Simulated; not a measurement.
# ZnAuF3: one candidate of a structure search, part 2 of 4

Where does this trial cell of ZnAuF3 go when cell and atoms are let free?

DFT PBE, scalar-relativistic, plane waves, PAW. The steps go on from the part before.

## (3) Rough relaxation on the coarse mesh

input.yaml reads:

```yaml
crystal:
  lattice:
    - [4.59634217, 0.0, 0.0]
    - [-2.29817109, 3.98054908, 0.0]
    - [0.0, 0.0, 4.19601385]
  atoms:
    - { symbol: Zn, position: [0.0, 0.0, 0.0] }
    - { symbol: Au, position: [0.0, 0.0, 0.5] }
    - { symbol: F, position: [0.40419318, 0.0, 0.0] }
    - { symbol: F, position: [0.0, 0.40419318, 0.0] }
    - { symbol: F, position: [0.59580682, 0.59580682, 0.0] }
basis:
  ecutwfc: 420
kpoints:
  mp_grid: { grid: [6, 6, 4] }
hamiltonian:
  xc: pbe
scf:
  occupations: { method: gaussian, width: 0.1 }
  lower_state_search: "off"
output:
  forces: true
  stress: true
  eigenvalues: true
relax:
  adjacent_minimum: "off"
  f_tol: 0.04
  max_steps: 70
  cell: { stress_tol: 0.4 }
```

Started as:

```console
$ dft run input.yaml --threads 1 --pin off --max-ram 2560MiB --backend cpu --events-out ev --progress --plain --runs-dir out
```

The program printed:

```text
Warning: RAYON_NUM_THREADS=1 ignored (pool sized by the plan → 1); use --threads N
Engine: dft, x86_64-unknown-linux-gnu
Pseudopotentials: kind: paw
Pseudopotential: Zn, paw, valence charge 12, recommended cutoff 420 eV (normal), Zn.paw
Pseudopotential: Au, paw, valence charge 19, recommended cutoff 420 eV (normal), Au.paw
Pseudopotential: F, paw, valence charge 7, recommended cutoff 420 eV (normal), F.paw
Functional definition: PBE
  parameter kappa = 0.804
  parameter beta = 0.06672455060314922
  exchange = pbe_x(kappa = kappa, mu = beta*pi^2/3)
  correlation = pbe_c(beta = beta)
Crystal: 5 atoms, lattice volume = 76.770 Å³
Basis set: ecut = 420 eV, 1509 PW (Γ), exchange–correlation on 64×64×60 points (8 copies of the dense FFT grid, shifted against one another)
Bands: 32, of which v1, the nominal top of the filled ones, is band 26 counted from 1 (25 counted from 0)
Symmetry: 12 space group operations
Space group: P-62m (ITA 189), of the structure as read, at distance tolerance 4.3e-5 Å
k-points: 21 of 144 (time reversal used)
Non-local potential: Zn, projectors of the file, l = 0: 2, l = 1: 2, l = 2: 3, l = 3: 1
Non-local potential: Au, projectors of the file, l = 0: 3, l = 1: 2, l = 2: 2, l = 3: 1
Non-local potential: F, projectors of the file, l = 0: 2, l = 1: 2, l = 2: 1
PAW form: soft (Blöchl's): semilocal exchange-correlation on the pseudo side does not see the compensation charge
PAW one-centre angular grid: Zn, 590 points (default); XC on 64 Gauss nodes
PAW one-centre angular grid: Au, 590 points (default); XC on 64 Gauss nodes
PAW one-centre angular grid: F, 110 points (default); XC on 64 Gauss nodes
Initial density: superposition of atomic densities (neutral atoms: chi_scale 0, normalization atom), corrected by the library's trained network
Initial wavefunctions: pseudopotential atomic-orbital guess
Functional: x = pbe(κ = 0.804, μ = 0.2195149727645171), c = pbe(β = 0.06672455060314922)
SCF iter   1: F=—  HF=-18886.446888 eV  |F-HF|=—  |Δ(HF+E_count)|=         —  Δρ=8.32e-3  dr2=2.28e-2  ethr=1.77e-3  ⟨swp⟩=6.0  Hψ=2898  notcnv=0  defer=14
preconditioner: auto → Resta (q_TF=auto, 2.557 Å⁻¹)  ε∞=5.4  [insulator: Δε(μ)=0.304 eV  Ē_g=13.459 eV  σ=0.100 eV  W_gap=0.95  n_scr=20 (ndim 8)  ℏωp=28.1 eV  f_vac=0.216  D(μ)=0.04/eV (n_scr^D=0)  ε∞_Penn≈5.4]
SCF iter   2: F=—  HF=-18886.442774 eV  |F-HF|=—  |Δ(HF+E_count)|=   4.11e-3  Δρ=4.10e-3  dr2=4.01e-3  ethr=4.39e-5  ⟨swp⟩=2.0  Hψ=1200  notcnv=0  defer=20
SCF iter   3: F=—  HF=-18886.441405 eV  |F-HF|=—  |Δ(HF+E_count)|=   1.37e-3  Δρ=2.22e-3  dr2=2.46e-3  ethr=7.71e-6  ⟨swp⟩=2.0  Hψ=1027  notcnv=0  defer=20
SCF iter   4: F=—  HF=-18886.440758 eV  |F-HF|=—  |Δ(HF+E_count)|=   6.47e-4  Δρ=5.41e-4  dr2=2.31e-4  ethr=4.73e-6  ⟨swp⟩=2.1  Hψ=966  notcnv=0  defer=20
SCF iter   5: F=—  HF=-18886.440748 eV  |F-HF|=—  |Δ(HF+E_count)|=   9.64e-6  Δρ=2.54e-4  dr2=5.15e-5  ethr=4.44e-7  ⟨swp⟩=2.3  Hψ=1001  notcnv=0  defer=20
SCF iter   6: F=—  HF=-18886.440695 eV  |F-HF|=—  |Δ(HF+E_count)|=   5.31e-5  Δρ=1.13e-4  dr2=9.27e-6  ethr=9.91e-8  ⟨swp⟩=2.0  Hψ=917  notcnv=0  defer=20
SCF iter   7: F=—  HF=-18886.440697 eV  |F-HF|=—  |Δ(HF+E_count)|=   1.60e-6  Δρ=2.79e-5  dr2=1.08e-6  ethr=1.78e-8  ⟨swp⟩=2.0  Hψ=931  notcnv=0  defer=20
SCF iter   8: F=—  HF=-18886.440698 eV  |F-HF|=—  |Δ(HF+E_count)|=   8.27e-7  Δρ=1.58e-5  dr2=2.30e-7  ethr=2.08e-9  ⟨swp⟩=2.1  Hψ=970  notcnv=0  defer=20
SCF iter   9: F=-18886.440698 eV  HF=-18886.440698 eV  |F-HF|=2.55e-8  |Δ(HF+E_count)|=   2.59e-7  Δρ=3.05e-6  dr2=9.64e-9  ethr=1.92e-10  ⟨swp⟩=9.9  Hψ=3008  notcnv=0
SCF 1 converged in 9 iterations: F = -18886.440698 eV  dr2 = 9.64e-9
relax step   1: F+E_penalty+E_count = -18886.44069782 eV  Δ(F+E_penalty+E_count) = +0.000e0 eV  max|allowed force component| = 8.242e-1 eV/Å  Δτ_max = 0.0000 Å  P = +23.566 GPa  Ω = 76.770 Å³  (9 SCF iters, dr2 threshold 1.00e-7 eV, accepted)
Crystal: 5 atoms, lattice volume = 82.147 Å³
Basis set: ecut = 420 eV, 1629 PW (Γ), exchange–correlation on 64×64×60 points (8 copies of the dense FFT grid, shifted against one another)
Initial density: handed on by an earlier stage of this run
Initial wavefunctions: those handed on with the density
iter 1 solved again at ethr=2.89e-4 eV; its pass at ethr=3.10e-3 eV (dr2=1.51e-1 eV) is discarded
SCF iter   1: F=—  HF=-18887.572076 eV  |F-HF|=—  |Δ(HF+E_count)|=         —  Δρ=1.27e-2  dr2=1.50e-1  ethr=2.89e-4  ⟨swp⟩=1.8  Hψ=3811  notcnv=0
preconditioner: auto → Resta (q_TF=auto, 2.528 Å⁻¹)  ε∞=5.4  [insulator: Δε(μ)=0.377 eV  Ē_g=12.984 eV  σ=0.100 eV  W_gap=0.99  n_scr=20 (ndim 8)  ℏωp=27.2 eV  f_vac=0.237  D(μ)=0.01/eV (n_scr^D=0)  ε∞_Penn≈5.4]
SCF iter   2: F=—  HF=-18887.543989 eV  |F-HF|=—  |Δ(HF+E_count)|=   2.81e-2  Δρ=7.03e-3  dr2=1.84e-2  ethr=2.89e-4  ⟨swp⟩=2.7  Hψ=1209  notcnv=0
SCF iter   3: F=—  HF=-18887.537584 eV  |F-HF|=—  |Δ(HF+E_count)|=   6.40e-3  Δρ=2.70e-3  dr2=6.88e-3  ethr=3.54e-5  ⟨swp⟩=2.0  Hψ=1268  notcnv=0
SCF iter   4: F=—  HF=-18887.535751 eV  |F-HF|=—  |Δ(HF+E_count)|=   1.83e-3  Δρ=1.36e-3  dr2=1.37e-3  ethr=1.32e-5  ⟨swp⟩=2.4  Hψ=1083  notcnv=0
SCF iter   5: F=—  HF=-18887.535319 eV  |F-HF|=—  |Δ(HF+E_count)|=   4.32e-4  Δρ=3.83e-4  dr2=1.09e-4  ethr=2.63e-6  ⟨swp⟩=2.0  Hψ=976  notcnv=0
SCF iter   6: F=—  HF=-18887.535450 eV  |F-HF|=—  |Δ(HF+E_count)|=   1.31e-4  Δρ=1.64e-4  dr2=1.62e-5  ethr=2.10e-7  ⟨swp⟩=2.0  Hψ=1048  notcnv=0
SCF iter   7: F=—  HF=-18887.535454 eV  |F-HF|=—  |Δ(HF+E_count)|=   4.37e-6  Δρ=3.78e-5  dr2=1.29e-6  ethr=3.11e-8  ⟨swp⟩=2.3  Hψ=1045  notcnv=0
SCF iter   8: F=-18887.535457 eV  HF=-18887.535456 eV  |F-HF|=1.20e-7  |Δ(HF+E_count)|=   2.51e-6  Δρ=1.38e-5  dr2=1.81e-7  ethr=9.62e-10  ⟨swp⟩=9.1  Hψ=3304  notcnv=0
SCF 2 converged in 8 iterations: F = -18887.535457 eV  dr2 = 1.81e-7
relax step   2: F+E_penalty+E_count = -18887.53545653 eV  Δ(F+E_penalty+E_count) = -1.095e0 eV  max|allowed force component| = 7.004e-1 eV/Å  Δτ_max = 0.0259 Å  P = +13.759 GPa  Ω = 82.147 Å³  energy of the carried Pulay correction = -1.838e-2 eV  (8 SCF iters, dr2 threshold 5.00e-7 eV, accepted)
Crystal: 5 atoms, lattice volume = 91.044 Å³
Basis set: ecut = 420 eV, 1737 PW (Γ), exchange–correlation on 64×64×60 points (8 copies of the dense FFT grid, shifted against one another)
iter 1 solved again at ethr=6.65e-4 eV; its pass at ethr=3.10e-3 eV (dr2=3.46e-1 eV) is discarded
SCF iter   1: F=—  HF=-18888.309315 eV  |F-HF|=—  |Δ(HF+E_count)|=         —  Δρ=2.05e-2  dr2=3.46e-1  ethr=6.65e-4  ⟨swp⟩=1.9  Hψ=3913  notcnv=0
preconditioner: auto → Resta (q_TF=auto, 2.485 Å⁻¹)  ε∞=5.2  [insulator: Δε(μ)=0.582 eV  Ē_g=12.589 eV  σ=0.100 eV  W_gap=1.00  n_scr=20 (ndim 8)  ℏωp=25.8 eV  f_vac=0.270  D(μ)=0.00/eV (n_scr^D=0)  ε∞_Penn≈5.2]
SCF iter   2: F=—  HF=-18888.247684 eV  |F-HF|=—  |Δ(HF+E_count)|=   6.16e-2  Δρ=1.11e-2  dr2=4.53e-2  ethr=6.65e-4  ⟨swp⟩=3.0  Hψ=1242  notcnv=0
SCF iter   3: F=—  HF=-18888.234358 eV  |F-HF|=—  |Δ(HF+E_count)|=   1.33e-2  Δρ=4.98e-3  dr2=1.68e-2  ethr=8.71e-5  ⟨swp⟩=2.0  Hψ=1287  notcnv=0  defer=4
SCF iter   4: F=—  HF=-18888.230659 eV  |F-HF|=—  |Δ(HF+E_count)|=   3.70e-3  Δρ=2.28e-3  dr2=3.61e-3  ethr=3.23e-5  ⟨swp⟩=2.0  Hψ=1019  notcnv=0  defer=4
SCF iter   5: F=—  HF=-18888.229588 eV  |F-HF|=—  |Δ(HF+E_count)|=   1.07e-3  Δρ=5.69e-4  dr2=2.84e-4  ethr=6.94e-6  ⟨swp⟩=2.0  Hψ=1020  notcnv=0  defer=4
SCF iter   6: F=—  HF=-18888.229929 eV  |F-HF|=—  |Δ(HF+E_count)|=   3.41e-4  Δρ=2.49e-4  dr2=4.50e-5  ethr=5.47e-7  ⟨swp⟩=2.0  Hψ=934  notcnv=0  defer=4
SCF iter   7: F=—  HF=-18888.229932 eV  |F-HF|=—  |Δ(HF+E_count)|=   3.31e-6  Δρ=6.39e-5  dr2=3.82e-6  ethr=8.65e-8  ⟨swp⟩=2.8  Hψ=1166  notcnv=0  defer=4
SCF iter   8: F=—  HF=-18888.229937 eV  |F-HF|=—  |Δ(HF+E_count)|=   5.32e-6  Δρ=3.38e-5  dr2=7.76e-7  ethr=7.35e-9  ⟨swp⟩=2.0  Hψ=1000  notcnv=0  defer=4
SCF iter   9: F=-18888.229937 eV  HF=-18888.229937 eV  |F-HF|=4.84e-8  |Δ(HF+E_count)|=   2.19e-7  Δρ=4.23e-6  dr2=2.45e-8  ethr=9.62e-10  ⟨swp⟩=9.5  Hψ=3109  notcnv=0
SCF 3 converged in 9 iterations: F = -18888.229937 eV  dr2 = 2.45e-8
relax step   3: F+E_penalty+E_count = -18888.22993749 eV  Δ(F+E_penalty+E_count) = -6.945e-1 eV  max|allowed force component| = 3.367e-1 eV/Å  Δτ_max = 0.0684 Å  P = +5.485 GPa  Ω = 91.044 Å³  energy of the carried Pulay correction = -4.621e-2 eV  (9 SCF iters, dr2 threshold 5.00e-7 eV, accepted)
[... from here on, the SCF cycles and remarks between the steps are left out ...]
relax step   4: F+E_penalty+E_count = -18888.38894063 eV  Δ(F+E_penalty+E_count) = -1.590e-1 eV  max|allowed force component| = 4.914e-2 eV/Å  Δτ_max = 0.0637 Å  P = +0.619 GPa  Ω = 99.021 Å³  energy of the carried Pulay correction = -6.879e-2 eV  (8 SCF iters, dr2 threshold 5.00e-7 eV, accepted)
relax step   5: F+E_penalty+E_count = -18888.39017423 eV  Δ(F+E_penalty+E_count) = -1.234e-3 eV  max|allowed force component| = 1.555e-3 eV/Å  Δτ_max = 0.0020 Å  P = +0.020 GPa  Ω = 99.471 Å³  energy of the carried Pulay correction = -7.000e-2 eV  (6 SCF iters, dr2 threshold 5.00e-7 eV, accepted)
relax step   6: F+E_penalty+E_count = -18888.73904446 eV  Δ(F+E_penalty+E_count) = -3.489e-1 eV  max|allowed force component| = 2.270e-2 eV/Å  Δτ_max = 0.0000 Å  P = +4.747 GPa  Ω = 99.471 Å³  stress off target by 6.95e0 GPa  SCF on the basis re-selected at this cell (its energy is not comparable with the rows above)  (9 SCF iters)
relax step   7: F+E_penalty+E_count = -18888.86007454 eV  Δ(F+E_penalty+E_count) = -1.210e-1 eV  max|allowed force component| = 3.579e-1 eV/Å  Δτ_max = 0.0523 Å  P = +1.544 GPa  Ω = 110.088 Å³  energy of the carried Pulay correction = -4.288e-2 eV  (8 SCF iters, dr2 threshold 5.00e-7 eV, accepted)
relax step   8: F+E_penalty+E_count = -18888.87934892 eV  Δ(F+E_penalty+E_count) = -1.927e-2 eV  max|allowed force component| = 4.633e-2 eV/Å  Δτ_max = 0.0653 Å  P = -0.234 GPa  Ω = 119.799 Å³  energy of the carried Pulay correction = -9.640e-2 eV  (8 SCF iters, dr2 threshold 5.00e-7 eV, accepted)
relax step   9: F+E_penalty+E_count = -18888.89958917 eV  Δ(F+E_penalty+E_count) = -2.024e-2 eV  max|allowed force component| = 1.852e-2 eV/Å  Δτ_max = 0.0194 Å  P = +0.144 GPa  Ω = 117.350 Å³  energy of the carried Pulay correction = -8.363e-2 eV  (7 SCF iters, dr2 threshold 5.00e-7 eV, accepted)
relax step  10: F+E_penalty+E_count = -18889.01490673 eV  Δ(F+E_penalty+E_count) = -1.153e-1 eV  max|allowed force component| = 3.113e-2 eV/Å  Δτ_max = 0.0000 Å  P = +1.186 GPa  Ω = 117.350 Å³  stress off target by 1.24e0 GPa  SCF on the basis re-selected at this cell (its energy is not comparable with the rows above)  (9 SCF iters)
relax step  11: F+E_penalty+E_count = -18889.02856955 eV  Δ(F+E_penalty+E_count) = -1.366e-2 eV  max|allowed force component| = 7.797e-2 eV/Å  Δτ_max = 0.0231 Å  P = +0.312 GPa  Ω = 123.024 Å³  energy of the carried Pulay correction = -1.523e-2 eV  (8 SCF iters, dr2 threshold 5.00e-7 eV, accepted)
relax step  12: F+E_penalty+E_count = -18889.01622746 eV  Δ(F+E_penalty+E_count) = +1.234e-2 eV  max|allowed force component| = 2.725e-3 eV/Å  Δτ_max = 0.0446 Å  P = +0.013 GPa  Ω = 130.420 Å³  energy of the carried Pulay correction = -4.564e-2 eV  (8 SCF iters, dr2 threshold 4.72e-7 eV, accepted)
relax step  13: F+E_penalty+E_count = -18889.07061504 eV  Δ(F+E_penalty+E_count) = -5.439e-2 eV  max|allowed force component| = 8.440e-3 eV/Å  Δτ_max = 0.0000 Å  P = +0.233 GPa  Ω = 130.420 Å³  stress off target by 4.85e-1 GPa  SCF on the basis re-selected at this cell (its energy is not comparable with the rows above)  (8 SCF iters)
relax step  14: F+E_penalty+E_count = -18889.07046982 eV  Δ(F+E_penalty+E_count) = +1.452e-4 eV  max|allowed force component| = 1.502e-2 eV/Å  Δτ_max = 0.0268 Å  P = +0.126 GPa  Ω = 134.959 Å³  energy of the carried Pulay correction = -1.066e-2 eV  (8 SCF iters, dr2 threshold 5.00e-7 eV, accepted)
relax step  15: F+E_penalty+E_count = -18889.05894545 eV  Δ(F+E_penalty+E_count) = +1.152e-2 eV  max|allowed force component| = 2.601e-2 eV/Å  Δτ_max = 0.0272 Å  P = +0.084 GPa  Ω = 139.704 Å³  energy of the carried Pulay correction = -2.534e-2 eV  (10 SCF iters, accepted)
iter 1 solved again at ethr=5.72e-7 eV; its pass at ethr=3.10e-3 eV (dr2=2.97e-4 eV) is discarded
SCF iter   1: F=—  HF=-18889.082652 eV  |F-HF|=—  |Δ(HF+E_count)|=         —  Δρ=8.12e-4  dr2=1.08e-4  ethr=5.72e-7  ⟨swp⟩=3.0  Hψ=4468  notcnv=0
preconditioner: auto → Resta (q_TF=auto, 2.314 Å⁻¹)  ε∞=4.3  [insulator: Δε(μ)=0.818 eV  Ē_g=11.501 eV  σ=0.100 eV  W_gap=1.00  n_scr=26 (ndim 8)  ℏωp=20.8 eV  f_vac=0.449  D(μ)=0.00/eV (n_scr^D=0)  ε∞_Penn≈4.3]
SCF iter   2: F=—  HF=-18889.086965 eV  |F-HF|=—  |Δ(HF+E_count)|=   4.31e-3  Δρ=3.85e-4  dr2=3.97e-5  ethr=2.08e-7  ⟨swp⟩=2.0  Hψ=1254  notcnv=0
SCF iter   3: F=—  HF=-18889.088781 eV  |F-HF|=—  |Δ(HF+E_count)|=   1.82e-3  Δρ=1.77e-4  dr2=8.02e-6  ethr=7.64e-8  ⟨swp⟩=2.0  Hψ=1186  notcnv=0
SCF iter   4: F=—  HF=-18889.089363 eV  |F-HF|=—  |Δ(HF+E_count)|=   5.82e-4  Δρ=2.67e-5  dr2=7.09e-7  ethr=1.54e-8  ⟨swp⟩=2.0  Hψ=1244  notcnv=0
SCF iter   5: F=—  HF=-18889.089364 eV  |F-HF|=—  |Δ(HF+E_count)|=   1.50e-6  Δρ=1.50e-5  dr2=2.40e-7  ethr=1.36e-9  ⟨swp⟩=2.0  Hψ=1071  notcnv=0
SCF iter   6: F=—  HF=-18889.089364 eV  |F-HF|=—  |Δ(HF+E_count)|=   1.16e-7  Δρ=5.38e-6  dr2=6.08e-8  ethr=4.62e-10  ⟨swp⟩=2.0  Hψ=1071  notcnv=0
SCF iter   7: F=—  HF=-18889.089364 eV  |F-HF|=—  |Δ(HF+E_count)|=   1.45e-9  Δρ=1.81e-6  dr2=8.88e-9  ethr=1.17e-10  ⟨swp⟩=2.2  Hψ=979  notcnv=0
SCF iter   8: F=-18889.089364 eV  HF=-18889.089364 eV  |F-HF|=5.86e-10  |Δ(HF+E_count)|=   1.25e-8  Δρ=8.41e-7  dr2=7.75e-10  ethr=6.15e-12  ⟨swp⟩=5.5  Hψ=2554  notcnv=0
SCF 16 converged in 8 iterations: F = -18889.089364 eV  dr2 = 7.75e-10
relax step  16: F+E_penalty+E_count = -18889.08936440 eV  Δ(F+E_penalty+E_count) = -3.042e-2 eV  max|allowed force component| = 3.017e-2 eV/Å  Δτ_max = 0.0000 Å  P = +0.199 GPa  Ω = 139.704 Å³  stress off target by 2.93e-1 GPa  SCF on the basis re-selected at this cell (its energy is not comparable with the rows above)  (8 SCF iters)
basis re-selected at this cell: Δ(F+E_penalty+E_count) = -3.042e-2 eV, ΔP = +0.115 GPa vs the last step (what re-selecting the basis moved, of the pressure what is left beyond the Pulay correction that the steps carried, after the strain that the cell walked since its last selection, with what the two solves' SCF thresholds leave and, on support functions, any second-order correction that the steps lacked; it is no measure of the basis error at this ecutwfc). This SCF's stress stands 2.93e-1 GPa from its target on what of the cell is left free (relax.cell.stress_tol is 4.00e-1 GPa) and its largest allowed force component is 3.02e-2 eV/Å (relax.f_tol is 4.00e-2 eV/Å): within both
SCF converged after 8 iterations
Free energy (F): -18889.089364 eV
Harris-Foulkes:  -18889.089364 eV  (|F-HF|=5.86e-10)
Internal energy: -18889.089364 eV  (E = F + TS)
E sigma→0 (E₀):  -18889.089364 eV
Fermi energy:    -1.011600 eV
--- Per-component energies (eV) ---
  E_band       = -809.902119
  E_kinetic    = 1348.982726
  E_local      = -9055.356083  (includes V_loc(G=0)·N_el)
  E_nonlocal   = 913.890349
  E_hartree    = 3782.393901
  E_xc         = -598.076508
  E_vxc        = -624.870457  (∫ρ·V_xc dr)
  E_paw        = -12136.798465  (= ΣΔE_a)
  E_vpaw       = -957.342270  (= ΣTr[D̂ρ^β])
  E_aug_tail   = 0.007061  (compensation charges beyond the density's cutoff)
  E_ewald      = -3144.132346
  E_smearing   = -0.000000  (= −TS)
  E_closure    = 0.000000  (closes the sum)
  Σ components = -18889.089364   (vs F -18889.089364, Δ=0.00e0)
--- Forces (eV/Å), atoms counted from 1 ---
  atom   1  Zn    -0.00000000     0.00000000     0.00000000
  atom   2  Au     0.00000000    -0.00000000     0.00000000
  atom   3  F      0.03016741     0.00000000     0.00000000
  atom   4  F     -0.01508371     0.02612575     0.00000000
  atom   5  F     -0.01508371    -0.02612575     0.00000000
  max |Σ_I F_I| component: 1.21e-17 eV/Å
--- Stress (GPa, compression-positive) ---
        0.292653       0.000000       0.000000
       -0.000000       0.292653       0.000000
        0.000000       0.000000       0.011689
  P = ⅓ Tr σ = 0.1990 GPa (1.990 kbar)
--- Band table (eV; the first three rows and the last of 21) ---
  k-point 0: bands = ["-104.1987", "-55.8964", "-55.6608", "-55.6608", "-21.5877", "-21.3896", "-21.3896", "-6.8240", "-6.1406", "-6.1406", "-5.9710", "-5.9710", "-5.4066", "-3.2682", "-3.2682", "-3.1459", "-2.9039", "-2.9039", "-2.6210", "-2.6210", "-2.3557", "-2.2702", "-2.0468", "-2.0468", "-1.4403", "-1.4403", "-0.6102", "4.4191", "6.1546", "6.1546", "7.6121", "8.0317"]
  k-point 1: bands = ["-104.1987", "-55.8967", "-55.6608", "-55.6608", "-21.5860", "-21.3897", "-21.3897", "-6.5860", "-6.0770", "-6.0770", "-5.9697", "-5.9697", "-5.2329", "-3.4870", "-3.4548", "-3.4548", "-2.7485", "-2.7485", "-2.6738", "-2.6738", "-2.5961", "-2.3530", "-2.0902", "-2.0902", "-1.4390", "-1.4390", "-0.4809", "3.5304", "6.4158", "6.4158", "8.0060", "9.6188"]
  k-point 2: bands = ["-104.1987", "-55.8969", "-55.6608", "-55.6608", "-21.5843", "-21.3898", "-21.3898", "-6.3494", "-6.0078", "-6.0078", "-5.9688", "-5.9688", "-4.4962", "-4.4270", "-3.5982", "-3.5982", "-2.9290", "-2.7865", "-2.7865", "-2.5541", "-2.5541", "-2.3501", "-2.1593", "-2.1593", "-1.4375", "-1.4375", "-0.2924", "3.0061", "6.7073", "6.7073", "8.1720", "9.8766"]
  k-point 20: bands = ["-104.1987", "-55.8969", "-55.6608", "-55.6608", "-21.5276", "-21.4184", "-21.4184", "-6.3526", "-6.0381", "-6.0381", "-6.0159", "-6.0159", "-4.5758", "-4.3575", "-3.4657", "-3.4657", "-2.7787", "-2.7787", "-2.7787", "-2.5198", "-2.5198", "-2.2391", "-2.2391", "-1.9954", "-1.6997", "-1.6997", "-0.2578", "3.6216", "5.4979", "5.4979", "8.9832", "8.9832"]
--- Relaxed structure (12 steps of the walk, 12 accepted, 4 SCFs on fresh bases) ---
  F+E_penalty+E_count = -18889.08936440 eV   max|allowed force component| = 3.017e-2 eV/Å   (the final SCF, on the basis selected at the relaxed cell)
  cell:  # Å, volume = 139.7038 Å³
    - [5.666156482557626, 3.5586525771241253e-9, 0.0]
    - [-2.833078244360696, 4.907035453933456, 0.0]
    - [0.0, 0.0, 5.024586946934437]
  atoms:
    - { symbol: Zn, position: [-2.450976625609266e-18, -8.82495093218726e-19, 0.0] }
    - { symbol: Au, position: [-2.4509766256092656e-18, -8.824950932187268e-19, 0.49999999999999994] }
    - { symbol: F, position: [0.3224534983097791, 4.450437456712661e-19, 0.0] }
    - { symbol: F, position: [-2.7755575615628914e-17, 0.32245349830977915, 0.0] }
    - { symbol: F, position: [0.6775465016902207, 0.6775465016902207, 0.0] }
```

It took 65 s on 1 thread of Intel Xeon Platinum 8488C (Sapphire Rapids), shared host; peak memory 0.48 GiB.

Step by step:

| step | energy from step 1 (eV/cell) | largest force component (eV/Å) | pressure (GPa) | volume (Å³) |
| --- | --- | --- | --- | --- |
| 1 | 0.0000 | 0.8242 | 23.57 | 76.77 |
| 2 | -1.0948 | 0.7004 | 13.76 | 82.15 |
| 3 | -1.7892 | 0.3367 | 5.48 | 91.04 |
| 4 | -1.9482 | 0.0491 | 0.62 | 99.02 |
| 5 | -1.9495 | 0.0016 | 0.02 | 99.47 |
| 6 | -2.2983 | 0.0227 | 4.75 | 99.47 |
| 7 | -2.4194 | 0.3579 | 1.54 | 110.09 |
| 8 | -2.4387 | 0.0463 | -0.23 | 119.80 |
| 9 | -2.4589 | 0.0185 | 0.14 | 117.35 |
| 10 | -2.5742 | 0.0311 | 1.19 | 117.35 |
| 11 | -2.5879 | 0.0780 | 0.31 | 123.02 |
| 12 | -2.5755 | 0.0027 | 0.01 | 130.42 |
| 13 | -2.6299 | 0.0084 | 0.23 | 130.42 |
| 14 | -2.6298 | 0.0150 | 0.13 | 134.96 |
| 15 | -2.6182 | 0.0260 | 0.08 | 139.70 |
| 16 | -2.6487 | 0.0302 | 0.20 | 139.70 |

Step 1 is the start. Steps 6, 10, 13, 16 each repeat the geometry before them on a plane-wave basis chosen anew, so the energy can jump there without any move. The walk judges its steps with a correction for the finite basis (Pulay term) that this column leaves out, so accepted steps can climb here and lower ones be refused.

|  | before | after | change |
| --- | --- | --- | --- |
| a (Å) | 4.596 | 5.666 | +23.3 % |
| b (Å) | 4.596 | 5.666 | +23.3 % |
| c (Å) | 4.196 | 5.025 | +19.7 % |
| volume (Å³/atom) | 15.35 | 27.94 | +82.0 % |
| shortest distance (Å) | 1.858 | 1.827 | -1.7 % |
| space group (0.01 Å) | P-62m | P-62m | same |

The end holds layers, chains or molecules that no bond joins, and this functional has no dispersion term, so the space between them comes out too large.

The run keeps the 12 symmetry operations of the start, so it could not have lowered the symmetry.

(Part 2 of 4 ends here.)
